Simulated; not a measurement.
# WS: energy against volume, part 2 of 2

The task, for WS: follow the energy without spin against volume.

DFT PBE+U, scalar-relativistic, plane waves, PAW. Earlier steps stand in the parts before.

## 6. V/V0 = 1.04, start: no spin polarisation

File input.yaml:

```yaml
crystal:
  lattice:
    - [0.0, 2.7780652218, 2.7780652218]
    - [2.7780652218, 0.0, 2.7780652218]
    - [2.7780652218, 2.7780652218, 0.0]
  atoms:
    - { symbol: W, position: [0.0, 0.0, 0.0] }
    - { symbol: S, position: [0.5, 0.5, 0.5] }
basis:
  ecutwfc: 420
kpoints:
  mp_grid: { grid: [14, 14, 14] }
hamiltonian:
  xc: pbe
  hubbard: { sites: [{ species: W, l: d, u_eff: 6.2 }] }
scf:
  occupations: { method: gaussian, width: 0.1 }
output:
  forces: true
  stress: true
  eigenvalues: true
```

Run with:

```console
dft run input.yaml --threads 1 --pin off --max-ram 2560MiB --backend cpu --events-out ev --progress --plain --runs-dir out
```

Log, shortened:

```text
Warning: RAYON_NUM_THREADS=1 ignored (pool sized by the plan → 1); use --threads N
W: projections on atomic orbitals take those of the free atom [Kr 4d10 4f14] 5s2 5p6 5d4 6s2, of charge +0.00 (hamiltonian.pseudopotentials.projection_atoms); the dataset's partial waves leave at most 6.5e-5 of an orbital's norm unspanned inside its sphere
S: projections on atomic orbitals take those of the free atom [Ne] 3s2 3p4, of charge +0.00 (hamiltonian.pseudopotentials.projection_atoms); the dataset's partial waves leave at most 1.6e-7 of an orbital's norm unspanned inside its sphere
[...]
Pseudopotentials: kind: paw
Pseudopotential: W, paw, valence charge 14, recommended cutoff 420 eV (normal), W.paw
Pseudopotential: S, paw, valence charge 6, recommended cutoff 420 eV (normal), S.paw
Functional definition: PBE
[...]
Crystal: 2 atoms, lattice volume = 42.880 Å³
[...]
SCF iter  13: F=-11277.290321 eV  HF=-11277.290321 eV  |F-HF|=2.58e-9  |Δ(HF+E_count)|=   2.29e-9  Δρ=3.13e-6  dr2=6.73e-9  ethr=5.00e-10  ⟨swp⟩=9.2  Hψ=8337  notcnv=0
[...]
SCF converged after 13 iterations
Free energy (F): -11277.290321 eV
[...]
E sigma→0 (E₀):  -11277.275771 eV
Entropy (-TS):   -0.029101 eV (-14.550 meV/atom)
Fermi energy:    10.747319 eV
[...]
--- Forces (eV/Å), atoms counted from 1 ---
  atom   1  W     -0.00000000     0.00000000    -0.00000000
  atom   2  S      0.00000000     0.00000000     0.00000000
[...]
--- Stress (GPa, compression-positive) ---
      -19.724541       0.000000      -0.000000
        0.000000     -19.724541       0.000000
       -0.000000      -0.000000     -19.724541
  P = ⅓ Tr σ = -19.7245 GPa (-197.245 kbar)
--- Band table (eV; the first three rows and the last of 104) ---
  k-point 0: bands = ["-63.2515", "-27.4306", "-27.4306", "-27.4306", "-3.0747", "8.7839", "8.7839", "8.7839", "8.9429", "8.9429", "8.9429", "11.3781", "12.4920", "12.4920", "20.1307", "22.2676", "22.2676", "22.2676"]
[...]
Occupation matrices written to <dir>
```

It took 6.8 s on 1 thread of Arm Neoverse V2, shared host; peak memory 0.37 GiB.

This run gives -5638.6379 eV/atom at zero smearing, pressure -19.72 GPa and no gap on the mesh. The log warns that the count of filled bands differs between k-points.

## 7. V/V0 = 1.1, start: no spin polarisation

input.yaml, as its differences from that of step 6:

```diff
@@ -2,5 +2,5 @@
   lattice:
-    - [0.0, 2.7780652218, 2.7780652218]
-    - [2.7780652218, 0.0, 2.7780652218]
-    - [2.7780652218, 2.7780652218, 0.0]
+    - [0.0, 2.830493876, 2.830493876]
+    - [2.830493876, 0.0, 2.830493876]
+    - [2.830493876, 2.830493876, 0.0]
   atoms:
```

Run with:

```console
dft run input.yaml --threads 1 --pin off --max-ram 2560MiB --backend cpu --events-out ev --progress --plain --runs-dir out
```

Log, shortened:

```text
Warning: RAYON_NUM_THREADS=1 ignored (pool sized by the plan → 1); use --threads N
W: projections on atomic orbitals take those of the free atom [Kr 4d10 4f14] 5s2 5p6 5d4 6s2, of charge +0.00 (hamiltonian.pseudopotentials.projection_atoms); the dataset's partial waves leave at most 6.5e-5 of an orbital's norm unspanned inside its sphere
S: projections on atomic orbitals take those of the free atom [Ne] 3s2 3p4, of charge +0.00 (hamiltonian.pseudopotentials.projection_atoms); the dataset's partial waves leave at most 1.6e-7 of an orbital's norm unspanned inside its sphere
[...]
[... 4 set-up lines as earlier in the session ...]
[...]
Crystal: 2 atoms, lattice volume = 45.354 Å³
[...]
SCF iter  10: F=-11276.976706 eV  HF=-11276.976706 eV  |F-HF|=4.07e-8  |Δ(HF+E_count)|=   6.57e-7  Δρ=1.09e-5  dr2=8.70e-8  ethr=5.00e-10  ⟨swp⟩=8.9  Hψ=7426  notcnv=0
[...]
SCF converged after 10 iterations
Free energy (F): -11276.976706 eV
[...]
E sigma→0 (E₀):  -11276.960588 eV
Entropy (-TS):   -0.032235 eV (-16.118 meV/atom)
Fermi energy:    9.818499 eV
[...]
--- Forces (eV/Å), atoms counted from 1 ---
  atom   1  W     -0.00000000     0.00000000     0.00000000
  atom   2  S      0.00000000    -0.00000000     0.00000000
[...]
--- Stress (GPa, compression-positive) ---
      -20.775004       0.000000       0.000000
       -0.000000     -20.775004       0.000000
        0.000000       0.000000     -20.775004
  P = ⅓ Tr σ = -20.7750 GPa (-207.750 kbar)
--- Band table (eV; the first three rows and the last of 104) ---
  k-point 0: bands = ["-64.1504", "-28.3231", "-28.3231", "-28.3231", "-3.6102", "8.0174", "8.0174", "8.0174", "8.1897", "8.1897", "8.1897", "10.2411", "11.8251", "11.8251", "19.2749", "21.1152", "21.1152", "21.1152"]
[...]
Occupation matrices written to <dir>
```

Wall time 6.1 s (1 thread of Arm Neoverse V2, shared host); peak memory 0.38 GiB.

Result: -5638.4803 eV/atom at zero smearing, pressure -20.78 GPa and no gap on the mesh. The log warns that the count of filled bands differs between k-points.

## 8. V/V0 = 1.18, start: no spin polarisation

input.yaml, as its differences from that of step 7:

```diff
@@ -2,5 +2,5 @@
   lattice:
-    - [0.0, 2.830493876, 2.830493876]
-    - [2.830493876, 0.0, 2.830493876]
-    - [2.830493876, 2.830493876, 0.0]
+    - [0.0, 2.8975125585, 2.8975125585]
+    - [2.8975125585, 0.0, 2.8975125585]
+    - [2.8975125585, 2.8975125585, 0.0]
   atoms:
@@ -21 +21,5 @@
   eigenvalues: true
+  write_density: true
+  write_potential: true
+  elf: true
+  volumetric_format: npy
```

Run with:

```console
dft run input.yaml --threads 1 --pin off --max-ram 2560MiB --backend cpu --events-out ev --progress --plain --runs-dir out
```

Log, shortened:

```text
Warning: RAYON_NUM_THREADS=1 ignored (pool sized by the plan → 1); use --threads N
W: projections on atomic orbitals take those of the free atom [Kr 4d10 4f14] 5s2 5p6 5d4 6s2, of charge +0.00 (hamiltonian.pseudopotentials.projection_atoms); the dataset's partial waves leave at most 6.5e-5 of an orbital's norm unspanned inside its sphere
S: projections on atomic orbitals take those of the free atom [Ne] 3s2 3p4, of charge +0.00 (hamiltonian.pseudopotentials.projection_atoms); the dataset's partial waves leave at most 1.6e-7 of an orbital's norm unspanned inside its sphere
[...]
[... 4 set-up lines as earlier in the session ...]
[...]
Crystal: 2 atoms, lattice volume = 48.653 Å³
[...]
SCF iter  12: F=-11276.542795 eV  HF=-11276.542795 eV  |F-HF|=9.77e-10  |Δ(HF+E_count)|=   1.19e-7  Δρ=1.39e-6  dr2=6.88e-10  ethr=6.93e-11  ⟨swp⟩=5.3  Hψ=8534  notcnv=0
[...]
SCF converged after 12 iterations
Free energy (F): -11276.542795 eV
[...]
E sigma→0 (E₀):  -11276.524333 eV
Entropy (-TS):   -0.036923 eV (-18.462 meV/atom)
Fermi energy:    8.717418 eV
[...]
--- Forces (eV/Å), atoms counted from 1 ---
  atom   1  W     -0.00000000    -0.00000000     0.00000000
  atom   2  S      0.00000000    -0.00000000     0.00000000
[...]
--- Stress (GPa, compression-positive) ---
      -21.236258       0.000000       0.000000
        0.000000     -21.236258       0.000000
        0.000000       0.000000     -21.236258
  P = ⅓ Tr σ = -21.2363 GPa (-212.363 kbar)
--- Band table (eV; the first three rows and the last of 104) ---
  k-point 0: bands = ["-65.2077", "-29.3750", "-29.3750", "-29.3750", "-4.2517", "7.1155", "7.1155", "7.1155", "7.2868", "7.2868", "7.2868", "8.9208", "11.0305", "11.0305", "18.2522", "19.7601", "19.7601", "19.7601"]
[...]
Occupation matrices written to <dir>
```

It took 8.4 s on 1 thread of Arm Neoverse V2, shared host; peak memory 0.4 GiB.

Axes a, b and c in the maps are those of this run's conventional cell (a, b, c = 5.795, 5.795, 5.795 Å).

Density in a lattice plane of the grid's cell (edges 5.80 and 5.80 Å, at 0.000 of the third edge), which holds W and S.

Ten even steps from '0' (0.03 e/Å³) to '9' (5.02 e/Å³):
```
997300000121112100000379
764100000112221100000146
111000000001110000000011
000000000000000000000000
000000000000000000000000
000000000000000000000000
110000000011111000000001
221100000146764100000112
112100000379997300000121
001110000389798300001110
112100000379997300000121
221100000146764100000112
110000000011111000000001
000000000000000000000000
000000000000000000000000
000000000000000000000000
111000000001110000000011
764100000112221100000146
997300000121112100000379
798300001110001110000389
```
Columns run along the first of these edges and rows up along the second, over one cell in 24 and 20 even steps from the bottom left corner. Atoms in the plane (fractional): W at (0.00, 0.00), W at (0.50, 0.50), S at (0.00, 0.50), S at (0.50, 0.00).

ELF in the same plane.

Ten even steps from ' ' (0.00) to '@' (0.85):
```
--++##++..  ::##@@@@%%==::==%%@@@@##::  ..++##++
**####++::..::++%%@@@@@@%%@@@@@@%%++::..::++####
::::----::::::--**%%@@@@@@@@@@%%**--::::::----::
    ....::....::--++##%%%%%%##++--::....::....  
::::::::::......::::::::::::::::::......::::::::
%%%%##++--::....::....      ....::....::--++##%%
@@@@@@%%**--::::::----::::::----::::::--**%%@@@@
%%@@@@@@%%++::..::++####**####++::..::++%%@@@@@@
::==%%@@@@##::  ..++##++--++##++..  ::##@@@@%%==
  ..**@@@@##::    ==**::  ::**==    ::##@@@@**..
::==%%@@@@##::  ..++##++--++##++..  ::##@@@@%%==
%%@@@@@@%%++::..::++####**####++::..::++%%@@@@@@
@@@@@@%%**--::::::----::::::----::::::--**%%@@@@
%%%%##++--::....::....      ....::....::--++##%%
::::::::::......::::::::::::::::::......::::::::
    ....::....::--++##%%%%%%##++--::....::....  
::::----::::::--**%%@@@@@@@@@@%%**--::::::----::
**####++::..::++%%@@@@@@%%@@@@@@%%++::..::++####
--++##++..  ::##@@@@%%==::==%%@@@@##::  ..++##++
  ::**==    ::##@@@@**..  ..**@@@@##::    ==**::
```
Columns run along the first of these edges and rows up along the second, over one cell in 24 and 20 even steps from the bottom left corner. Atoms in the plane (fractional): W at (0.00, 0.00), W at (0.50, 0.50), S at (0.00, 0.50), S at (0.50, 0.00).

Both are smooth fields of the valence electrons: close to the nuclei they are not physical.

Maxima of ELF outside the ion cores: 0.86 in the shell around S, 0.8 Å from S.

Read-out: -5638.2622 eV/atom at zero smearing, pressure -21.24 GPa and no gap on the mesh. The log warns that the count of filled bands differs between k-points.

## 9. Summary: the volume

The cell is scaled evenly at fixed fractional positions; V0 is the volume of the base cell. Start: no spin polarisation.

| V/V0 | energy above the lowest (meV/atom) | pressure (GPa) |
| --- | --- | --- |
| 0.80 | 0.00 | -1.2 |
| 0.86 | 43.4 | -9.3 |
| 0.92 | 137 | -14.5 |
| 0.96 | 219 | -16.8 |
| 1.00 | 310 | -18.5 |
| 1.04 | 410 | -19.7 |
| 1.10 | 567 | -20.8 |
| 1.18 | 785 | -21.2 |

## 10. Results

What follows sums up all 2 parts.

| quantity | value |
| --- | --- |
| lowest point, start “no spin polarisation” | V/V0 = 0.80 |

For the start “no spin polarisation” the lowest point lies at V/V0 = 0.80, at the edge of the range, so the minimum is not bracketed. The base cell is magnetic, so this curve without spin is not the ground state's. The runs treat W without spin-orbit coupling.
